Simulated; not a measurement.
# Sr2MgC4: from a guess to a relaxed structure, part 2 of 3

Aim: relax a trial structure of Sr2MgC4 and see where it ends.

DFT PBE+D3(BJ), scalar-relativistic, plane waves, PAW. The steps go on from the part before.

### 4 Coarse relaxation

input.yaml reads:

```yaml
crystal:
  lattice:
    - [3.56911935, 0.0, 0.0]
    - [-1.78455968, 3.09094803, 0.0]
    - [0.0, 0.0, 10.67009681]
  atoms:
    - { symbol: Sr, position: [0.0, 0.0, 0.11515805] }
    - { symbol: Sr, position: [0.0, 0.0, 0.59805918] }
    - { symbol: Mg, position: [0.66666667, 0.33333333, 0.41663118] }
    - { symbol: C, position: [0.66666667, 0.33333333, 0.23031609], spin: 1.0 }
    - { symbol: C, position: [0.33333333, 0.66666667, 0.0], spin: 1.0 }
    - { symbol: C, position: [0.66666667, 0.33333333, 0.71321722], spin: 1.0 }
    - { symbol: C, position: [0.33333333, 0.66666667, 0.48290113], spin: 1.0 }
basis:
  ecutwfc: 420
kpoints:
  mp_grid: { grid: [6, 6, 2] }
hamiltonian:
  xc: pbe
  dispersion: d3bj
scf:
  occupations: { method: gaussian, width: 0.1 }
  lower_state_search: "off"
output:
  forces: true
  stress: true
  eigenvalues: true
  populations: true
magnetization:
  spin_polarized: true
relax:
  adjacent_minimum: "off"
  f_tol: 0.04
  max_steps: 70
  cell: { stress_tol: 0.4 }
```

The run is started by

```console
> dft run input.yaml --threads 1 --pin off --max-ram 2560MiB --backend cpu --events-out ev --progress --plain --runs-dir out
```

Standard output:

```text
Warning: RAYON_NUM_THREADS=1 ignored (pool sized by the plan → 1); use --threads N
Engine: dft, x86_64-unknown-linux-gnu
Pseudopotentials: kind: paw
Pseudopotential: Sr, paw, valence charge 10, recommended cutoff 420 eV (normal), Sr.paw
Pseudopotential: Mg, paw, valence charge 10, recommended cutoff 420 eV (normal), Mg.paw
Pseudopotential: C, paw, valence charge 4, recommended cutoff 420 eV (normal), C.paw
Functional definition: PBE
  parameter kappa = 0.804
  parameter beta = 0.06672455060314922
  exchange = pbe_x(kappa = kappa, mu = beta*pi^2/3)
  correlation = pbe_c(beta = beta)
Crystal: 7 atoms, lattice volume = 117.712 Å³
Basis set: ecut = 420 eV, 2273 PW (Γ), exchange–correlation on 48×48×144 points (8 copies of the dense FFT grid, shifted against one another)
Bands: 32, of which v1, the nominal top of the filled ones, is band 23 counted from 1 (22 counted from 0)
Symmetry: 6 space group operations
Space group: P3m1 (ITA 156), of the structure as read, at distance tolerance 4.9e-5 Å
Magnetic group: BNS 156.49 (UNI 1279), of the structure as read, at distance tolerance 4.9e-5 Å
k-points: 14 of 72 (time reversal used)
Non-local potential: Sr, projectors of the file, l = 0: 3, l = 1: 2, l = 2: 2
Non-local potential: Mg, projectors of the file, l = 0: 3, l = 1: 2, l = 2: 1
Non-local potential: C, projectors of the file, l = 0: 2, l = 1: 2, l = 2: 1
PAW form: soft (Blöchl's): semilocal exchange-correlation on the pseudo side does not see the compensation charge
PAW one-centre angular grid: Sr, 110 points (default); XC on 64 Gauss nodes
PAW one-centre angular grid: Mg, 110 points (default); XC on 64 Gauss nodes
PAW one-centre angular grid: C, 110 points (default); XC on 64 Gauss nodes
Initial density: superposition of atomic densities (chi_scale 0.1, normalization cell, long waves kept (reshape's long-wave potential 0.53 eV rms))
Starting moments: Σ|m| = 4 μB on 4 of 7 sites
Initial wavefunctions: pseudopotential atomic-orbital guess
Functional: x = pbe(κ = 0.804, μ = 0.2195149727645171), c = pbe(β = 0.06672455060314922)
SCF iter   1: F=—  HF=-10006.338004 eV  |F-HF|=—  |Δ(HF+E_count)|=         —  Δρ=7.29e-2 (↑6.62e-2 ↓7.29e-2)  dr2=1.12e2  dr2_m=5.92e-1  M=1.244 μB ∫|m|=1.432 μB  β_m=0.30  ethr=3.10e-3  ⟨swp⟩=10.6  Hψ=5724  notcnv=0
preconditioner: auto → Kerker (q_TF=auto, 2.333 Å⁻¹)  [metal: Δε(μ)=0.021 eV  Ē_g=11.907 eV  σ=0.100 eV  W_gap=0.12  n_scr=24 (ndim 8)  ℏωp=20.0 eV  f_vac=0.000  D(μ)=5.48/eV (n_scr^D=50)]
spin=Collinear: Kerker preconditioning applied to the charge; magnetization (m = ρ↑ − ρ↓) channel mixes plain (no charge-response kernel on spin).
SCF iter   2: F=—  HF=-10001.338247 eV  |F-HF|=—  |Δ(HF+E_count)|=    5.00e0  Δρ=3.94e-2 (↑3.94e-2 ↓3.25e-2)  dr2=2.99e1  dr2_m=1.90e-1  M=3.265 μB ∫|m|=3.278 μB  β_m=0.30  ethr=3.10e-3  ⟨swp⟩=3.1  Hψ=1757  notcnv=0  defer=78
SCF iter   3: F=—  HF=-10000.072250 eV  |F-HF|=—  |Δ(HF+E_count)|=    1.27e0  Δρ=2.31e-2 (↑2.03e-2 ↓2.31e-2)  dr2=1.27e1  dr2_m=8.09e-2  M=2.189 μB ∫|m|=2.217 μB  β_m=0.30  ethr=3.10e-3  ⟨swp⟩=2.8  Hψ=1439  notcnv=0  defer=82
SCF iter   4: F=—  HF=-9999.180824 eV  |F-HF|=—  |Δ(HF+E_count)|=   8.91e-1  Δρ=2.48e-2 (↑2.48e-2 ↓1.27e-2)  dr2=3.51e0  dr2_m=8.34e-2  M=2.586 μB ∫|m|=2.594 μB  β_m=0.30  ethr=3.10e-3  ⟨swp⟩=3.0  Hψ=1270  notcnv=0  defer=82
SCF iter   5: F=—  HF=-9998.889308 eV  |F-HF|=—  |Δ(HF+E_count)|=   2.92e-1  Δρ=1.24e-2 (↑8.62e-3 ↓1.24e-2)  dr2=3.13e0  dr2_m=3.86e-2  M=2.323 μB ∫|m|=2.337 μB  β_m=0.30  ethr=3.10e-3  ⟨swp⟩=2.4  Hψ=1239  notcnv=0  defer=81
SCF iter   6: F=—  HF=-9998.440148 eV  |F-HF|=—  |Δ(HF+E_count)|=   4.49e-1  Δρ=9.98e-3 (↑8.74e-3 ↓9.98e-3)  dr2=7.40e-1  dr2_m=4.35e-2  M=2.291 μB ∫|m|=2.306 μB  β_m=0.30  ethr=3.10e-3  ⟨swp⟩=2.5  Hψ=1229  notcnv=0  defer=81
SCF iter   7: F=—  HF=-9998.451681 eV  |F-HF|=—  |Δ(HF+E_count)|=   1.15e-2  Δρ=1.41e-2 (↑1.41e-2 ↓8.07e-3)  dr2=1.44e0  dr2_m=4.81e-2  M=2.305 μB ∫|m|=2.339 μB  β_m=0.30  ethr=1.61e-3  ⟨swp⟩=2.1  Hψ=1173  notcnv=0  defer=84
SCF iter   8: F=—  HF=-9998.542828 eV  |F-HF|=—  |Δ(HF+E_count)|=   9.11e-2  Δρ=1.35e-2 (↑1.28e-2 ↓1.35e-2)  dr2=3.64e0  dr2_m=3.98e-2  M=1.949 μB ∫|m|=1.991 μB  β_m=0.30  ethr=1.61e-3  ⟨swp⟩=2.7  Hψ=1152  notcnv=0  defer=84
SCF iter   9: F=—  HF=-9998.469106 eV  |F-HF|=—  |Δ(HF+E_count)|=   7.37e-2  Δρ=8.15e-3 (↑7.45e-3 ↓8.15e-3)  dr2=6.49e-1  dr2_m=3.70e-2  M=1.895 μB ∫|m|=1.987 μB  β_m=0.30  ethr=1.61e-3  ⟨swp⟩=1.0  Hψ=1068  notcnv=0  defer=84
SCF iter  10: F=—  HF=-9998.481132 eV  |F-HF|=—  |Δ(HF+E_count)|=   1.20e-2  Δρ=7.19e-3 (↑5.00e-3 ↓7.19e-3)  dr2=1.37e-1  dr2_m=3.25e-2  M=1.862 μB ∫|m|=2.030 μB  β_m=0.30  ethr=1.41e-3  ⟨swp⟩=1.5  Hψ=866  notcnv=0  defer=84
SCF iter  11: F=—  HF=-9998.493888 eV  |F-HF|=—  |Δ(HF+E_count)|=   1.28e-2  Δρ=5.87e-3 (↑5.87e-3 ↓5.68e-3)  dr2=8.88e-3  dr2_m=3.52e-2  M=1.795 μB ∫|m|=2.108 μB  β_m=0.30  ethr=2.98e-4  ⟨swp⟩=1.0  Hψ=847  notcnv=0  defer=84
SCF iter  12: F=—  HF=-9998.512184 eV  |F-HF|=—  |Δ(HF+E_count)|=   1.83e-2  Δρ=5.91e-3 (↑5.41e-3 ↓5.91e-3)  dr2=1.43e-2  dr2_m=3.41e-2  M=1.721 μB ∫|m|=2.233 μB  β_m=0.30  ethr=1.93e-5  ⟨swp⟩=2.0  Hψ=1025  notcnv=0  defer=84
SCF iter  13: F=—  HF=-9998.529350 eV  |F-HF|=—  |Δ(HF+E_count)|=   1.72e-2  Δρ=6.01e-3 (↑6.01e-3 ↓5.54e-3)  dr2=2.96e-3  dr2_m=3.58e-2  M=1.665 μB ∫|m|=2.421 μB  β_m=0.30  ethr=1.93e-5  ⟨swp⟩=2.0  Hψ=950  notcnv=0  defer=84
SCF iter  14: F=—  HF=-9998.547476 eV  |F-HF|=—  |Δ(HF+E_count)|=   1.81e-2  Δρ=6.06e-3 (↑6.06e-3 ↓5.75e-3)  dr2=1.09e-3  dr2_m=3.75e-2  M=1.608 μB ∫|m|=2.609 μB  β_m=0.30  ethr=6.44e-6  ⟨swp⟩=2.0  Hψ=1146  notcnv=0  defer=84
SCF iter  15: F=—  HF=-9998.566474 eV  |F-HF|=—  |Δ(HF+E_count)|=   1.90e-2  Δρ=6.15e-3 (↑5.88e-3 ↓6.15e-3)  dr2=8.04e-4  dr2_m=3.90e-2  M=1.555 μB ∫|m|=2.801 μB  β_m=1.00  ethr=2.38e-6  ⟨swp⟩=2.0  Hψ=1206  notcnv=0  defer=84
SCF iter  16: F=—  HF=-9998.631836 eV  |F-HF|=—  |Δ(HF+E_count)|=   6.54e-2  Δρ=7.53e-3 (↑7.53e-3 ↓6.08e-3)  dr2=1.82e-2  dr2_m=4.82e-2  M=1.464 μB ∫|m|=3.479 μB  β_m=1.00  ethr=1.75e-6  ⟨swp⟩=3.1  Hψ=1710  notcnv=0  defer=84
SCF iter  17: F=—  HF=-9998.711973 eV  |F-HF|=—  |Δ(HF+E_count)|=   8.01e-2  Δρ=9.16e-3 (↑9.16e-3 ↓6.67e-3)  dr2=5.28e-2  dr2_m=6.13e-2  M=1.423 μB ∫|m|=4.217 μB  β_m=1.00  ethr=1.75e-6  ⟨swp⟩=3.1  Hψ=1742  notcnv=0  defer=85
SCF iter  18: F=—  HF=-9998.810286 eV  |F-HF|=—  |Δ(HF+E_count)|=   9.83e-2  Δρ=1.02e-2 (↑1.02e-2 ↓7.23e-3)  dr2=9.56e-2  dr2_m=6.84e-2  M=1.449 μB ∫|m|=4.951 μB  β_m=1.00  ethr=1.75e-6  ⟨swp⟩=3.0  Hψ=1808  notcnv=0  defer=85
SCF iter  19: F=—  HF=-9998.915167 eV  |F-HF|=—  |Δ(HF+E_count)|=   1.05e-1  Δρ=1.09e-2 (↑1.09e-2 ↓7.37e-3)  dr2=1.43e-1  dr2_m=6.66e-2  M=1.543 μB ∫|m|=5.618 μB  β_m=1.00  ethr=1.75e-6  ⟨swp⟩=3.0  Hψ=1726  notcnv=0  defer=85
SCF iter  20: F=—  HF=-9999.007782 eV  |F-HF|=—  |Δ(HF+E_count)|=   9.26e-2  Δρ=1.07e-2 (↑1.07e-2 ↓7.17e-3)  dr2=1.68e-1  dr2_m=5.45e-2  M=1.679 μB ∫|m|=6.162 μB  β_m=1.00  ethr=1.75e-6  ⟨swp⟩=3.0  Hψ=1882  notcnv=0  defer=90
SCF iter  21: F=—  HF=-9999.080241 eV  |F-HF|=—  |Δ(HF+E_count)|=   7.25e-2  Δρ=1.01e-2 (↑1.01e-2 ↓6.97e-3)  dr2=2.15e-1  dr2_m=3.73e-2  M=1.800 μB ∫|m|=6.548 μB  β_m=1.00  ethr=1.75e-6  ⟨swp⟩=3.0  Hψ=1661  notcnv=0  defer=90
SCF iter  22: F=—  HF=-9999.119739 eV  |F-HF|=—  |Δ(HF+E_count)|=   3.95e-2  Δρ=9.05e-3 (↑9.05e-3 ↓6.80e-3)  dr2=2.51e-1  dr2_m=2.03e-2  M=1.839 μB ∫|m|=6.763 μB  β_m=0.30  ethr=1.75e-6  ⟨swp⟩=2.8  Hψ=1504  notcnv=0  defer=90
Mixer restart at iter 22: flushing history
spin-set hold released at iteration 22 (site moments' squared step at or under half its running peak, from the soft ceiling on): the magnetisation degrees of freedom join the quasi-Newton model from the next iteration; the mixer history was flushed
SCF iter  23: F=—  HF=-9999.099521 eV  |F-HF|=—  |Δ(HF+E_count)|=   2.02e-2  Δρ=5.41e-3 (↑5.41e-3 ↓5.25e-3)  dr2=1.20e-1  dr2_m=9.09e-3  M=1.842 μB ∫|m|=6.780 μB  β_m=0.55  ethr=1.75e-6  ⟨swp⟩=3.1  Hψ=1799  notcnv=0  defer=93
SCF iter  24: F=—  HF=-9999.086867 eV  |F-HF|=—  |Δ(HF+E_count)|=   1.27e-2  Δρ=1.98e-3 (↑1.98e-3 ↓1.56e-3)  dr2=4.66e-2  dr2_m=6.86e-4  M=1.841 μB ∫|m|=6.819 μB  β_m=0.59  ethr=1.75e-6  ⟨swp⟩=3.0  Hψ=1899  notcnv=0  defer=93
SCF iter  25: F=—  HF=-9999.084112 eV  |F-HF|=—  |Δ(HF+E_count)|=   2.76e-3  Δρ=7.87e-4 (↑7.87e-4 ↓6.82e-4)  dr2=1.42e-2  dr2_m=8.35e-5  M=1.838 μB ∫|m|=6.841 μB  β_m=0.78  ethr=1.75e-6  ⟨swp⟩=2.6  Hψ=1470  notcnv=0  defer=93
SCF iter  26: F=—  HF=-9999.084256 eV  |F-HF|=—  |Δ(HF+E_count)|=   1.44e-4  Δρ=8.23e-4 (↑8.23e-4 ↓7.23e-4)  dr2=2.06e-2  dr2_m=6.34e-5  M=1.843 μB ∫|m|=6.851 μB  β_m=0.64  ethr=1.75e-6  ⟨swp⟩=2.0  Hψ=1332  notcnv=0  defer=93
SCF iter  27: F=—  HF=-9999.083517 eV  |F-HF|=—  |Δ(HF+E_count)|=   7.39e-4  Δρ=3.62e-4 (↑3.62e-4 ↓2.77e-4)  dr2=2.16e-3  dr2_m=4.29e-5  M=1.837 μB ∫|m|=6.861 μB  β_m=0.82  ethr=1.75e-6  ⟨swp⟩=2.1  Hψ=1126  notcnv=0  defer=93
SCF iter  28: F=—  HF=-9999.083577 eV  |F-HF|=—  |Δ(HF+E_count)|=   6.07e-5  Δρ=1.23e-4 (↑1.23e-4 ↓1.13e-4)  dr2=4.74e-4  dr2_m=4.72e-6  M=1.836 μB ∫|m|=6.865 μB  β_m=0.90  ethr=1.75e-6  ⟨swp⟩=2.0  Hψ=1028  notcnv=0  defer=93
SCF iter  29: F=—  HF=-9999.083581 eV  |F-HF|=—  |Δ(HF+E_count)|=   4.27e-6  Δρ=9.52e-5 (↑9.52e-5 ↓7.05e-5)  dr2=1.96e-4  dr2_m=1.91e-6  M=1.836 μB ∫|m|=6.865 μB  β_m=0.90  ethr=1.03e-6  ⟨swp⟩=1.0  Hψ=803  notcnv=0  defer=93
SCF iter  30: F=—  HF=-9999.083577 eV  |F-HF|=—  |Δ(HF+E_count)|=   4.09e-6  Δρ=4.96e-5 (↑4.96e-5 ↓4.74e-5)  dr2=4.79e-5  dr2_m=1.09e-6  M=1.836 μB ∫|m|=6.866 μB  β_m=0.95  ethr=4.26e-7  ⟨swp⟩=1.3  Hψ=882  notcnv=0  defer=93
SCF iter  31: F=—  HF=-9999.083564 eV  |F-HF|=—  |Δ(HF+E_count)|=   1.36e-5  Δρ=2.83e-5 (↑2.83e-5 ↓1.37e-5)  dr2=3.55e-6  dr2_m=3.68e-7  M=1.835 μB ∫|m|=6.867 μB  β_m=0.98  ethr=1.04e-7  ⟨swp⟩=1.0  Hψ=845  notcnv=0  defer=93
SCF iter  32: F=—  HF=-9999.083564 eV  |F-HF|=—  |Δ(HF+E_count)|=   6.19e-7  Δρ=1.23e-5 (↑7.97e-6 ↓1.23e-5)  dr2=8.74e-7  dr2_m=2.51e-8  M=1.835 μB ∫|m|=6.866 μB  β_m=0.95  ethr=7.72e-9  ⟨swp⟩=2.1  Hψ=1240  notcnv=0  defer=93
SCF iter  33: F=—  HF=-9999.083564 eV  |F-HF|=—  |Δ(HF+E_count)|=   5.08e-8  Δρ=3.87e-6 (↑3.12e-6 ↓3.87e-6)  dr2=1.34e-7  dr2_m=4.43e-9  M=1.835 μB ∫|m|=6.866 μB  β_m=0.98  ethr=1.90e-9  ⟨swp⟩=2.2  Hψ=1068  notcnv=0  defer=93
SCF iter  34: F=-9999.083564 eV  HF=-9999.083564 eV  |F-HF|=3.71e-9  |Δ(HF+E_count)|=   1.76e-8  Δρ=1.22e-6 (↑1.22e-6 ↓8.77e-7)  dr2=1.23e-8  dr2_m=2.07e-10  M=1.835 μB ∫|m|=6.866 μB  ethr=2.17e-10  ⟨swp⟩=13.5  Hψ=4532  notcnv=0
SCF 1 converged in 34 iterations: F = -9999.083564 eV  dr2 = 1.23e-8
relax step   1: F+E_penalty+E_count = -9999.08356442 eV  Δ(F+E_penalty+E_count) = +0.000e0 eV  max|allowed force component| = 2.741e0 eV/Å  Δτ_max = 0.0000 Å  P = +22.573 GPa  Ω = 117.712 Å³  (34 SCF iters, dr2 threshold 1.00e-7 eV, accepted)
[... from here on, the SCF cycles and remarks between the steps are left out, and one step in 5 is shown ...]
relax step   2: F+E_penalty+E_count = -10001.09148055 eV  Δ(F+E_penalty+E_count) = -2.008e0 eV  max|allowed force component| = 8.571e-1 eV/Å  Δτ_max = 0.1484 Å  P = +9.647 GPa  Ω = 133.155 Å³  energy of the carried Pulay correction = -1.394e-2 eV  (12 SCF iters, dr2 threshold 7.00e-7 eV, accepted)
relax step   5: F+E_penalty+E_count = -10001.83875970 eV  Δ(F+E_penalty+E_count) = -2.105e-2 eV  max|allowed force component| = 2.323e-1 eV/Å  Δτ_max = 0.0401 Å  P = +0.213 GPa  Ω = 150.809 Å³  energy of the carried Pulay correction = -2.792e-2 eV  (9 SCF iters, dr2 threshold 7.00e-7 eV, accepted)
relax step  10: F+E_penalty+E_count = -10002.67505623 eV  Δ(F+E_penalty+E_count) = -6.148e-2 eV  max|allowed force component| = 4.483e-1 eV/Å  Δτ_max = 0.1759 Å  P = +4.294 GPa  Ω = 119.492 Å³  energy of the carried Pulay correction = -1.698e-3 eV  (16 SCF iters, dr2 threshold 7.00e-7 eV, accepted)
relax step  15: F+E_penalty+E_count = -10004.57074878 eV  Δ(F+E_penalty+E_count) = -6.943e-1 eV  max|allowed force component| = 1.543e0 eV/Å  Δτ_max = 0.1953 Å  P = -4.910 GPa  Ω = 126.630 Å³  energy of the carried Pulay correction = -8.262e-3 eV  (13 SCF iters, dr2 threshold 7.00e-7 eV, accepted)
relax step  20: F+E_penalty+E_count = -10007.56284780 eV  Δ(F+E_penalty+E_count) = -5.274e-1 eV  max|allowed force component| = 2.120e0 eV/Å  Δτ_max = 0.1951 Å  P = -1.393 GPa  Ω = 107.696 Å³  energy of the carried Pulay correction = +1.006e-2 eV  (10 SCF iters, dr2 threshold 7.00e-7 eV, accepted)
relax step  25: F+E_penalty+E_count = -10009.22339153 eV  Δ(F+E_penalty+E_count) = -8.289e-2 eV  max|allowed force component| = 4.397e-1 eV/Å  Δτ_max = 0.0358 Å  P = +0.836 GPa  Ω = 111.486 Å³  energy of the carried Pulay correction = +6.150e-3 eV  (10 SCF iters, dr2 threshold 7.00e-7 eV, accepted)
relax step  30: F+E_penalty+E_count = -10009.26337364 eV  Δ(F+E_penalty+E_count) = -7.079e-5 eV  max|allowed force component| = 2.728e-2 eV/Å  Δτ_max = 0.0042 Å  P = +0.010 GPa  Ω = 114.493 Å³  energy of the carried Pulay correction = +3.138e-3 eV  (8 SCF iters, dr2 threshold 1.65e-7 eV, accepted)
relax step  31: F+E_penalty+E_count = -10009.27385931 eV  Δ(F+E_penalty+E_count) = -1.049e-2 eV  max|allowed force component| = 2.994e-2 eV/Å  Δτ_max = 0.0000 Å  P = +0.117 GPa  Ω = 114.493 Å³  stress off target by 2.20e-1 GPa  SCF on the basis re-selected at this cell (its energy is not comparable with the rows above)  (7 SCF iters)
[... 1 line left out ...]
SCF converged after 7 iterations
Magnetization: 2.0551 μB (24.0275 up, 21.9725 down)
Absolute magnetization: 2.1294 μB (∫|ρ↑−ρ↓|, with the PAW one-centre terms)
Spin contamination: 0.0393 ħ² per cell (⟨S²⟩ above its minimum at these occupations)
Per-site moments (μB) at R_I (Å): [(0.02546694262468243, 1.0436760869950579), (0.07382560528248823, 1.078138980375327), (0.0055994674479821595, 0.847775688405761), (0.13785032024367205, 0.847775688405761), (-0.008414720595614005, 0.5613944049434283), (1.2951604196559365, 1.078138980375327), (0.018351345032218646, 0.5613944049434283)]
Free energy (F): -10009.273859 eV
Harris-Foulkes:  -10009.273859 eV  (|F-HF|=4.77e-10)
Internal energy: -10009.266369 eV  (E = F + TS)
E sigma→0 (E₀):  -10009.270114 eV
Entropy (-TS):   -0.007490 eV (-1.070 meV/atom)
Fermi energy:    7.927552 eV
--- Per-component energies (eV) ---
  E_band       = -478.523207
  E_kinetic    = 907.687105
  E_local      = -3446.785953  (includes V_loc(G=0)·N_el)
  E_nonlocal   = 609.326891
  E_hartree    = 1088.242511
  E_xc         = -565.172547
  E_vxc        = -596.023704  (∫ρ·V_xc dr)
  E_paw        = -6074.070534  (= ΣΔE_a)
  E_vpaw       = -129.212415  (= ΣTr[D̂ρ^β])
  E_aug_tail   = 0.000016  (compensation charges beyond the density's cutoff)
  E_ewald      = -2526.945563
  E_disp       = -1.548296  (pairwise vdW)
  E_smearing   = -0.007490  (= −TS)
  E_closure    = 0.000000  (closes the sum)
  Σ components = -10009.273859   (vs F -10009.273859, Δ=0.00e0)
--- Forces (eV/Å), atoms counted from 1 ---
  atom   1  Sr    -0.00000000     0.00000000    -0.01750839
  atom   2  Sr    -0.00000000     0.00000000    -0.00803871
  atom   3  Mg     0.00000000    -0.00000000     0.01875924
  atom   4  C     -0.00000000    -0.00000000    -0.01832545
  atom   5  C      0.00000000    -0.00000000     0.02994496
  atom   6  C      0.00000000    -0.00000000     0.00958172
  atom   7  C      0.00000000     0.00000000    -0.01440689
  max |Σ_I F_I| component: 6.48e-6 eV/Å
--- Stress (GPa, compression-positive) ---
        0.219905       0.000000      -0.000000
        0.000000       0.219905       0.000000
       -0.000000       0.000000      -0.087429
  P = ⅓ Tr σ = 0.1175 GPa (1.175 kbar)
--- Band table (eV; the first three rows and the last of 28) ---
[... 4 lines left out ...]
--- Relaxed structure (30 steps of the walk, 28 accepted, 1 SCFs on fresh bases) ---
  F+E_penalty+E_count = -10009.27385931 eV   max|allowed force component| = 2.994e-2 eV/Å   (the final SCF, on the basis selected at the relaxed cell)
  cell:  # Å, volume = 114.4935 Å³
    - [3.7640324268070477, 3.0443998320283993e-9, -1.621067710822355e-17]
    - [-1.8820162160400513, 3.2597477007610944, 1.6210677108223593e-17]
    - [-4.8462793511212764e-17, 2.798000682711691e-17, 9.331327967977408]
  atoms:
    - { symbol: Sr, position: [-3.0992145100484524e-17, -2.1875618031064293e-17, -0.0032893200150766323] }
    - { symbol: Sr, position: [-1.1779491487052132e-17, -4.108827164449592e-17, 0.6300027662449491] }
    - { symbol: Mg, position: [0.6666666666666667, 0.3333333333333334, 0.35581603045469956] }
    - { symbol: C, position: [0.6666666666666667, 0.3333333333333334, 0.13556723016308947] }
    - { symbol: C, position: [0.3333333333333334, 0.6666666666666666, 0.25335929279114744] }
    - { symbol: C, position: [0.6666666666666667, 0.3333333333333334, 0.7856194920142487] }
    - { symbol: C, position: [0.33333333333333337, 0.6666666666666666, 0.39920735834694215] }
--- Löwdin populations: 7 sites ---
  site symbol       q [e]    m [muB]
     0     Sr      8.3379    -0.0124
     1     Sr      8.4262     0.0164
     2     Mg      8.4778    -0.0036
     3      C      5.1603     0.2163
     4      C      4.3240    -0.0297
     5      C      5.3105     1.7489
     6      C      5.1980     0.0591
  spilling = 0.016634 (of n_electrons = 46.000000)
```

It took 4.1 min on 1 thread of Intel Xeon 6975P-C (Granite Rapids), shared host; peak memory 0.54 GiB.

Relaxation path:

| step | E - E(step 1) (eV/cell) | largest force component (eV/Å) | pressure (GPa) | volume (Å³) |
| --- | --- | --- | --- | --- |
| 1 | 0.0000 | 2.7415 | 22.57 | 117.71 |
| 2 | -2.0079 | 0.8571 | 9.65 | 133.15 |
| 3 | -2.6380 | 0.5626 | 2.25 | 148.93 |
| 4 | -2.7341 | 0.2997 | 0.31 | 150.95 |
| 5 | -2.7552 | 0.2323 | 0.21 | 150.81 |
| 6 | -2.8447 | 0.3085 | -0.43 | 149.75 |
| 7 | -3.0215 | 0.5698 | -1.16 | 147.04 |
| 8 | -3.2942 | 0.7489 | -1.88 | 142.67 |
| 9 | -3.5300 | 0.4112 | -1.92 | 136.74 |
| 10 | -3.5915 | 0.4483 | 4.29 | 119.49 |
| 11 | -3.7289 | 0.3372 | -0.17 | 124.99 |
| 12 | -3.9081 | 0.8170 | -1.18 | 126.62 |
| 13 | -4.2678 | 1.2941 | -1.96 | 127.22 |
| 14 | -4.7929 | 1.4848 | -3.38 | 127.44 |
| 15 | -5.4872 | 1.5425 | -4.91 | 126.63 |
| 16 | -6.2728 | 1.5026 | -4.26 | 122.15 |
| 17 | -6.9115 | 1.4338 | -3.89 | 117.77 |
| 18 | -7.4910 | 1.6013 | -2.97 | 113.28 |
| 19 | -7.9518 | 1.7213 | -2.26 | 110.20 |
| 20 | -8.4793 | 2.1197 | -1.39 | 107.70 |
| 21 | -9.2409 | 3.2724 | -0.15 | 105.75 |
| 22 | -9.8960 | 0.7294 | 5.26 | 104.44 |
| 23 | -9.8637 | 4.8869 | 3.36 | 115.49 |
| 24 | -10.0569 | 0.6255 | 2.85 | 107.84 |
| 25 | -10.1398 | 0.4397 | 0.84 | 111.49 |
| 26 | -10.1125 | 0.5695 | -0.84 | 119.12 |
| 27 | -10.1755 | 0.1081 | -0.38 | 115.10 |
| 28 | -10.1788 | 0.0538 | -0.20 | 114.88 |
| 29 | -10.1797 | 0.0514 | 0.01 | 114.50 |
| 30 | -10.1798 | 0.0273 | 0.01 | 114.49 |
| 31 | -10.1903 | 0.0299 | 0.12 | 114.49 |

Step 1 is the start. Step 31 repeats the geometry before it on a plane-wave basis chosen anew for that cell, so its energy need not be comparable with the rows above. Steps 23, 26 were tried and not accepted.

|  | before | after | change |
| --- | --- | --- | --- |
| a (Å) | 3.569 | 3.764 | +5.5 % |
| b (Å) | 3.569 | 3.764 | +5.5 % |
| c (Å) | 10.670 | 9.331 | -12.5 % |
| volume (Å³/atom) | 16.82 | 16.36 | -2.7 % |
| shortest distance (Å) | 1.988 | 1.361 | -31.5 % |
| space group (0.01 Å) | P3m1 | P3m1 | same |

Forces and stress were held to the start's 6 operations: a distortion of lower symmetry was not tested.

By site:

| atom | moment in the atom's sphere (μB) | Löwdin electrons |
| --- | --- | --- |
| Sr1 | 0.03 | 8.34 |
| Sr2 | 0.07 | 8.43 |
| Mg3 | 0.01 | 8.48 |
| C4 | 0.14 | 5.16 |
| C5 | -0.01 | 4.32 |
| C6 | 1.30 | 5.31 |
| C7 | 0.02 | 5.20 |

The Löwdin counts miss 0.77 of the 46 electrons, which the atomic orbitals do not span, so they are no charges.

[end of part 2 of 3]
